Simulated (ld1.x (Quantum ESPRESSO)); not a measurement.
**Boron: generating and testing a PAW potential**

Aim: build the potential from the settings below, then test how well it stands in for the atom: other configurations, scattering, ghost states and the plane-wave cutoff that it needs.

Program: ld1.x (Quantum ESPRESSO) 7.5. Reference atom: PBE, scalar-relativistic, spherical and spin-unpolarised. All values are calculated.

### Step 1. Settings

The settings as typed:

| Property | Result |
| --- | --- |
| element | boron (B, Z = 5) |
| type | PAW |
| frozen core | [He] |
| valence charge | 3 |
| reference configuration | 2s2 2p1 |
| partial waves | 2s (bound): rcut 1.25, rcutus 1.40 bohr; 2s channel at 2.25 Ry: rcut 1.25, rcutus 1.40 bohr; 2p (bound): rcut 2.05, rcutus 2.20 bohr; 2p channel at 1.15 Ry: rcut 2.05, rcutus 2.20 bohr; 3d channel at 0.3 Ry: rcut 1.50, rcutus 2.05 bohr; 3d channel at 2.3 Ry: rcut 1.50, rcutus 2.05 bohr |
| local potential | all-electron potential smoothed inside 1.10 bohr (lloc = -1) |
| core correction | a·sin(br)/r model core inside 0.70 bohr |
| augmentation charge | PSQ, inside the norm-conserving radii |

The outer shells as boxes (Hund's rule for the drawing; the calculation is spin-unpolarised):

```
[He] core
2s [↑↓]
2p [↑ ][  ][  ]
```

The nodes and maxima of the atom's own shells, from an earlier all-electron run, set the scale for the radii.

All-electron outer shells of the reference configuration (PBE, scalar-relativistic, ld1.x):

```json
{"shell": "1s", "level (eV)": "-180.59", "outermost node (bohr)": "–", "outermost maximum (bohr)": "0.21"}
{"shell": "2s", "level (eV)": "-9.44", "outermost node (bohr)": "0.46", "outermost maximum (bohr)": "1.52"}
{"shell": "2p", "level (eV)": "-3.61", "outermost node (bohr)": "–", "outermost maximum (bohr)": "1.57"}
```

### Step 2. Generating the potential

B.in reads:

```
 &input
   title='B', zed=5., rel=1, dft='PBE', iswitch=3,
   config='[He] 2s2 2p1 3d-2',
   nld=3, rlderiv=2.40, eminld=-3.0, emaxld=5.0, deld=0.02
 /
 &inputp
   pseudotype=3, lpaw=.true., tm=.true., lloc=-1, rcloc=1.10,
   nlcc=.true., rcore=0.70,
   which_augfun='PSQ', rmatch_augfun_nc=.true.,
   file_pseudopw='B.UPF', file_wfcaegen='ae.wfc', file_wfcncgen='nc.wfc', file_beta='beta', file_chi='chi', file_wfcusgen='us.wfc'
 /
6
2S  1  0   2.00   0.00  1.25  1.40  0.0
2S  1  0   0.00   2.25  1.25  1.40  0.0
2P  2  1   1.00   0.00  2.05  2.20  0.0
2P  2  1   0.00   1.15  2.05  2.20  0.0
3D  3  2  -2.00   0.30  1.50  2.05  0.0
3D  3  2  -2.00   2.30  1.50  2.05  0.0
 &test
   configts(1)='2s2 2p1'
 /
```

Command:

```bash
$ ld1.x < B.in > B.out
```

The output, B.out (without the banner and most projector matrices):

```text
     Program LD1 v.7.5
     --------------------------- All-electron run ----------------------------

     B
     scalar relativistic calculation

     atomic number is  5.00
     dft =PBE   lsd =0 sic =0 latt =0  beta=0.20 tr2=1.0E-14
     Exchange-correlation= PBE
                           (   1   4   3   4   0   0   0)
     mesh =1059 r(mesh) = 101.04461 a.u. xmin = -7.00 dx = 0.01250
     1 Ry =  13.60569312 eV, c = 137.03599908

     n l     nl                  e(Ry)          e(Ha)          e(eV)
     1 0     1S 1( 2.00)       -13.2731        -6.6366      -180.5900
     2 0     2S 1( 2.00)        -0.6941        -0.3470        -9.4431
     2 1     2P 1( 1.00)        -0.2651        -0.1326        -3.6070

     final scf error:  5.0E-15 reached in  32 iterations

     Etot =     -49.206684 Ry,     -24.603342 Ha,    -669.491037 eV

     Ekin =      49.037301 Ry,      24.518651 Ha,     667.186471 eV
     Encl =    -113.771076 Ry,     -56.885538 Ha,   -1547.934352 eV
     Eh   =      23.125741 Ry,      11.562870 Ha,     314.641731 eV
     Exc  =      -7.598649 Ry,      -3.799325 Ha,    -103.384887 eV

     normalization and overlap integrals

     s(1S/1S) =  1.000000  <r> =   0.3294  <r2> =    0.1474  r(max) =   0.2103
     s(2S/2S) =  1.000000  <r> =   1.9516  <r2> =    4.5978  r(max) =   1.5152
     s(2P/2P) =  1.000000  <r> =   2.3015  <r2> =    6.8902  r(max) =   1.5731

     ------------------------ End of All-electron run ------------------------

     --------------------- Generating PAW atomic setup --------------------

      Generating local potential from pseudized AE potential:
      Matching radius rcloc =   1.1000

      Local pseudo, rcloc= 1.095 Estimated cut-off energy=    19.45 Ry

      Computing core charge for nlcc:

       r > 0.71 : true rho core
       r < 0.71 : rho core = a sin(br)/r    a=   1.86  b=   3.75

      Integrated core pseudo-charge :   0.47
      Wfc-us  2S rcutus= 1.406  Estimated cut-off energy=    22.09 Ry
      Wfc-us  2S rcutus= 1.406  Estimated cut-off energy=    28.40 Ry
      Wfc-us  2P rcutus= 2.205  Estimated cut-off energy=    15.86 Ry
      Wfc-us  2P rcutus= 2.205  Estimated cut-off energy=    28.60 Ry
      Wfc-us  3D rcutus= 2.045  Estimated cut-off energy=    24.61 Ry
      Wfc-us  3D rcutus= 2.045  Estimated cut-off energy=    27.21 Ry

     Required augmentation: PSQ   radius:    2.200000

     Q pseudized with Bessel functions
     Expected ecutrho=     233.1729 due to l1=  0   l2=  2

     Estimated PAW energy =  -10.967327 Ryd

     The PAW screened D coefficients
     0.69044     0.80766     0.00000     0.00000     0.00000     0.00000
     0.80766     0.95273     0.00000     0.00000     0.00000     0.00000
     0.00000     0.00000    -0.11620    -0.04940     0.00000     0.00000
     0.00000     0.00000    -0.04940    -0.08559     0.00000     0.00000
     0.00000     0.00000     0.00000     0.00000    -0.00272    -0.00688
     0.00000     0.00000     0.00000     0.00000    -0.00688    -0.00253

     The PAW descreened D coefficients (US)
     0.52867     0.56379     0.00000     0.00000     0.00000     0.00000
     0.56379     0.60483     0.00000     0.00000     0.00000     0.00000
     0.00000     0.00000     0.34296     0.29223     0.00000     0.00000
     0.00000     0.00000     0.29223     0.09419     0.00000     0.00000
     0.00000     0.00000     0.00000     0.00000    -0.00746    -0.00606
     0.00000     0.00000     0.00000     0.00000    -0.00606     0.00876

     ------------------- End of pseudopotential generation -------------------

     [... the all-electron block is printed once more ...]


     Computing logarithmic derivative in   2.39129
     Computing logarithmic derivative in   2.39129
     Computing the partial wave expansion
     R is outside the sphere for l=    0 j= 0.00
     R is outside the sphere for l=    0 j= 0.00
     R is outside the sphere for l=    1 j= 0.00
     R is outside the sphere for l=    1 j= 0.00
     R is outside the sphere for l=    2 j= 0.00
     R is outside the sphere for l=    2 j= 0.00

     ---------------------- Testing the pseudopotential ----------------------

     B
     scalar relativistic calculation

     atomic number is  5.00   valence charge is  3.00
     dft = SLA  PW   PBX  PBC   lsd =0 sic =0 latt =0  beta=0.20 tr2=1.0E-14
     mesh =1059 r(mesh) = 101.04461 xmin = -7.00 dx = 0.01250

     n l     nl             e AE (Ry)        e PS (Ry)    De AE-PS (Ry)
     1 0     2S   1( 2.00)       -0.69405       -0.69406        0.00000
     2 1     2P   1( 1.00)       -0.26511       -0.26511        0.00000

     eps = 2.0E-15  iter =  3

     Etot =     -49.206684 Ry,     -24.603342 Ha,    -669.491037 eV
     Etotps =   -10.967336 Ry,      -5.483668 Ha,    -149.218209 eV

     Ekin =       5.649053 Ry,       2.824527 Ha,      76.859282 eV
     Encl =     -13.016685 Ry,      -6.508343 Ha,    -177.101026 eV
     Ehrt =       3.998945 Ry,       1.999472 Ha,      54.408417 eV
     Ecxc =      -7.598649 Ry,      -3.799324 Ha,    -103.384882 eV
     (Ecc =      -0.511538 Ry,      -0.255769 Ha,      -6.959831 eV)

     ---------------------- End of pseudopotential test ----------------------
```

Run time: 2.6 s. Hardware: 1 thread of Intel Xeon Platinum 8488C, shared host. This counts the later configuration tests of the new file too.

All-electron and pseudo partial waves u(r) = r·R(r), from the program's wave files:

```tsv
r (bohr)	2p AE	2p PS
0.110	0.0321	0.0085
0.220	0.1008	0.0334
0.330	0.1812	0.0732
0.440	0.2614	0.1254
0.550	0.3356	0.1868
0.660	0.4010	0.2537
0.770	0.4568	0.3223
0.880	0.5041	0.3890
0.990	0.5434	0.4506
1.100	0.5743	0.5045
1.210	0.5974	0.5488
1.320	0.6133	0.5826
1.430	0.6229	0.6059
1.540	0.6270	0.6192
1.650	0.6263	0.6240
1.760	0.6217	0.6218
1.870	0.6137	0.6144
1.980	0.6030	0.6034
2.090	0.5901	0.5902
2.200	0.5755	0.5755
2.310	0.5596	0.5596
2.420	0.5426	0.5426
2.530	0.5250	0.5250
2.640	0.5069	0.5069
2.750	0.4886	0.4886
2.860	0.4702	0.4702
```

### Step 3. Transferability test

B.test.in reads:

```
 &input
   title='B', zed=5., rel=1, dft='PBE', iswitch=2,
   config='[He] 2s2 2p1 3d-2'
 /
 &test
   file_pseudo='B.UPF', nconf=8,
   configts(1)='2s2 2p1',
   configts(2)='2s2 2p0',
   configts(3)='2s1 2p0',
   configts(4)='2s2 2p0.5',
   configts(5)='2s2 2p1.3',
   configts(6)='2s1 2p2',
   configts(7)='2s1 2p1',
   configts(8)='2s0 2p3'
 /
```

Command:

```bash
$ ld1.x < B.test.in > B.test.out
```

B.test.out, the pseudopotential blocks:

```text
     ---------------------- Testing the pseudopotential ----------------------

     B
     scalar relativistic calculation

     atomic number is  5.00   valence charge is  3.00
     dft =SLA  PW   PBX  PBC   lsd =0 sic =0 latt =0  beta=0.20 tr2=1.0E-14
     mesh =1059 r(mesh) = 101.04461 xmin = -7.00 dx = 0.01250

     n l     nl             e AE (Ry)        e PS (Ry)    De AE-PS (Ry)
     1 0     2S   1( 2.00)       -0.69405       -0.69406        0.00000
     2 1     2P   1( 1.00)       -0.26511       -0.26511        0.00000

     eps = 2.0E-15  iter =  3

     Etot =     -49.206684 Ry,     -24.603342 Ha,    -669.491037 eV
     Etotps =   -10.967336 Ry,      -5.483668 Ha,    -149.218209 eV

     Ekin =       5.649053 Ry,       2.824527 Ha,      76.859282 eV
     Encl =     -13.016685 Ry,      -6.508343 Ha,    -177.101026 eV
     Ehrt =       3.998945 Ry,       1.999472 Ha,      54.408417 eV
     Ecxc =      -7.598649 Ry,      -3.799324 Ha,    -103.384882 eV
     (Ecc =      -0.511538 Ry,      -0.255769 Ha,      -6.959831 eV)

     ---------------------- End of pseudopotential test ----------------------

     ---------------------- Testing the pseudopotential ----------------------

     B
     [...]
     n l     nl             e AE (Ry)        e PS (Ry)    De AE-PS (Ry)
     1 0     2S   1( 2.00)       -1.43403       -1.43408        0.00005
     2 1     2P   1( 0.00)       -0.98227       -0.98227        0.00000

     eps = 3.2E-15  iter =  9

     Etot =     -48.602552 Ry,     -24.301276 Ha,    -661.271412 eV
     Etotps =   -10.363195 Ry,      -5.181598 Ha,    -140.998456 eV
     dEtot_ae =       0.604131 Ry
     dEtot_ps =       0.604141 Ry,   Delta E=      -0.000009 Ry

     [...]
     ---------------------- End of pseudopotential test ----------------------

     ---------------------- Testing the pseudopotential ----------------------

     B
     [...]
     n l     nl             e AE (Ry)        e PS (Ry)    De AE-PS (Ry)
     1 0     2S   1( 1.00)       -2.31339       -2.31412        0.00073
     2 1     2P   1( 0.00)       -1.87356       -1.87349       -0.00006

     eps = 2.3E-15  iter =  9

     Etot =     -46.734041 Ry,     -23.367020 Ha,    -635.849014 eV
     Etotps =    -8.494359 Ry,      -4.247179 Ha,    -115.571642 eV
     dEtot_ae =       2.472643 Ry
     dEtot_ps =       2.472977 Ry,   Delta E=      -0.000334 Ry

     [...]
     ---------------------- End of pseudopotential test ----------------------

     ---------------------- Testing the pseudopotential ----------------------

     B
     [...]
     n l     nl             e AE (Ry)        e PS (Ry)    De AE-PS (Ry)
     1 0     2S   1( 2.00)       -1.03851       -1.03852        0.00001
     2 1     2P   1( 0.50)       -0.59442       -0.59442       -0.00000

     eps = 3.6E-16  iter =  7

     Etot =     -48.994466 Ry,     -24.497233 Ha,    -666.603665 eV
     Etotps =   -10.755116 Ry,      -5.377558 Ha,    -146.330814 eV
     dEtot_ae =       0.212218 Ry
     dEtot_ps =       0.212220 Ry,   Delta E=      -0.000002 Ry

     [...]
     ---------------------- End of pseudopotential test ----------------------

     ---------------------- Testing the pseudopotential ----------------------

     B
     [...]
     n l     nl             e AE (Ry)        e PS (Ry)    De AE-PS (Ry)
     1 0     2S   1( 2.00)       -0.51890       -0.51891        0.00001
     2 1     2P   1( 1.30)       -0.10161       -0.10162        0.00001

     eps = 6.6E-16  iter =  9

     Etot =     -49.260950 Ry,     -24.630475 Ha,    -670.229364 eV
     Etotps =   -11.021605 Ry,      -5.510802 Ha,    -149.956573 eV
     dEtot_ae =      -0.054266 Ry
     dEtot_ps =      -0.054269 Ry,   Delta E=       0.000003 Ry

     [...]
     ---------------------- End of pseudopotential test ----------------------

     ---------------------- Testing the pseudopotential ----------------------

     B
     [...]
     n l     nl             e AE (Ry)        e PS (Ry)    De AE-PS (Ry)
     1 0     2S   1( 1.00)       -0.72916       -0.72924        0.00008
     2 1     2P   1( 2.00)       -0.29827       -0.29827        0.00000

     eps = 9.0E-15  iter =  8

     Etot =     -48.776654 Ry,     -24.388327 Ha,    -663.640181 eV
     Etotps =   -10.537263 Ry,      -5.268632 Ha,    -143.366768 eV
     dEtot_ae =       0.430030 Ry
     dEtot_ps =       0.430073 Ry,   Delta E=      -0.000043 Ry

     [...]
     ---------------------- End of pseudopotential test ----------------------

     ---------------------- Testing the pseudopotential ----------------------

     B
     [...]
     n l     nl             e AE (Ry)        e PS (Ry)    De AE-PS (Ry)
     1 0     2S   1( 1.00)       -1.43999       -1.44027        0.00029
     2 1     2P   1( 1.00)       -0.98910       -0.98925        0.00015

     eps = 5.7E-15  iter =  7

     Etot =     -48.151191 Ry,     -24.075596 Ha,    -655.130331 eV
     Etotps =    -9.911746 Ry,      -4.955873 Ha,    -134.856170 eV
     dEtot_ae =       1.055492 Ry
     dEtot_ps =       1.055590 Ry,   Delta E=      -0.000098 Ry

     [...]
     ---------------------- End of pseudopotential test ----------------------

     ---------------------- Testing the pseudopotential ----------------------

     B
     [...]
     n l     nl             e AE (Ry)        e PS (Ry)    De AE-PS (Ry)
     1 0     2S   1( 0.00)       -0.75829       -0.75850        0.00021
     2 1     2P   1( 3.00)       -0.32646       -0.32647        0.00001

     eps = 2.3E-16  iter = 10

     Etot =     -48.345216 Ry,     -24.172608 Ha,    -657.770176 eV
     Etotps =   -10.105684 Ry,      -5.052842 Ha,    -137.494842 eV
     dEtot_ae =       0.861467 Ry
     dEtot_ps =       0.861652 Ry,   Delta E=      -0.000184 Ry

     [...]
     ---------------------- End of pseudopotential test ----------------------
```

The tests as a table, with energies relative to 2s2 2p1.

| valence configuration | charge | ΔE all-electron (eV) | error AE − PS (meV) |
| --- | --- | --- | --- |
| 2s2 2p0 | +1 | 8.220 | -0.1 |
| 2s1 2p0 | +2 | 33.642 | -4.5 |
| 2s2 2p0.5 | +0.5 | 2.887 | 0.0 |
| 2s2 2p1.3 | -0.3 | -0.738 | 0.0 |
| 2s1 2p2 | 0 | 5.851 | -0.6 |
| 2s1 2p1 | +1 | 14.361 | -1.3 |
| 2s0 2p3 | 0 | 11.721 | -2.5 |

### Step 4. Logarithmic derivatives

Taken from the files of the generation run. The phase is arctan(r·u′/u) with u = r·R, unwrapped, with energies in Ry. A pole is an energy at which the radial function vanishes at the test radius. The pseudo phase is shifted by a multiple of π to meet the all-electron one at the reference energy. Levels narrower than the energy grid can be missing from the poles. Left out: d, where the overlap operator is not positive , so their phases aren't trusted. The last column is the largest difference on the grid between −1 and +1 Ry.

| channel | radius (bohr) | reference (Ry) | poles AE | poles PS | window around the reference with phases within 0.05 rad (Ry) | largest difference near zero (rad) |
| --- | --- | --- | --- | --- | --- | --- |
| s | 2.39 | -0.69 | 0.20 | 0.20 | the whole range | 0.000 |
| p | 2.39 | -0.27 | 0.57 | 0.57, 4.91 | below 2.5 | 0.001 |

Phases (rad) along the scan:

```tsv
E (Ry)	p AE	p PS	s AE	s PS
-3.00	1.310	1.309	1.278	1.278
-2.52	1.280	1.279	1.231	1.231
-2.04	1.236	1.235	1.152	1.152
-1.56	1.164	1.163	0.977	0.977
-1.08	1.013	1.012	0.345	0.345
-0.60	0.503	0.502	-1.051	-1.051
-0.12	-0.982	-0.982	-1.463	-1.463
0.36	-1.480	-1.480	-1.611	-1.611
0.84	-1.651	-1.651	-1.702	-1.702
1.32	-1.768	-1.768	-1.784	-1.784
1.80	-1.898	-1.899	-1.883	-1.883
2.28	-2.119	-2.133	-2.039	-2.039
2.76	-2.681	-2.800	-2.367	-2.367
3.24	-3.746	-3.951	-3.168	-3.169
3.72	-4.263	-4.394	-3.984	-3.985
4.20	-4.459	-4.567	-4.318	-4.319
4.68	-4.560	-4.671	-4.467	-4.468
```

### Step 5. Plane-wave convergence, by spherical Bessel functions

A separate test, outside the generator: the pseudo-atom's Hamiltonian at the reference potential is diagonalised in spherical Bessel functions j_l(qr) that vanish at 20 bohr, with q² up to the cutoff.

No cutoffs are read. The overlap operator is not positive in d (lowest eigenvalue -4.326), so the test is not defined there. The ghost test is not conclusive.

### Step 6. Outcome

| quantity | value |
| --- | --- |
| cutoffs | not determined |
| bound ghosts | not determined |
| largest test error (AE − PS) | -4.5 meV, for 2s1 2p0 |
| largest phase difference near zero energy, channels read | 0.001 rad |
| lowest eigenvalue of the overlap (Bessel basis) | -4.326 (d) |
| density cutoff estimated by the generator | 233 Ry |

The overlap operator is not positive definite in d, so a plane-wave run would break down once the basis is large enough. The worst unpolarised test, 2s1 2p0, is off by 4.5 meV on 33.6 eV; by total energies transferability rates as very good. No cutoffs are read. Ghosts could not be judged. Near zero energy the phases of the channels with partial waves that could be evaluated agree within 0.001 rad. All of this concerns the isolated atom, not yet a solid.
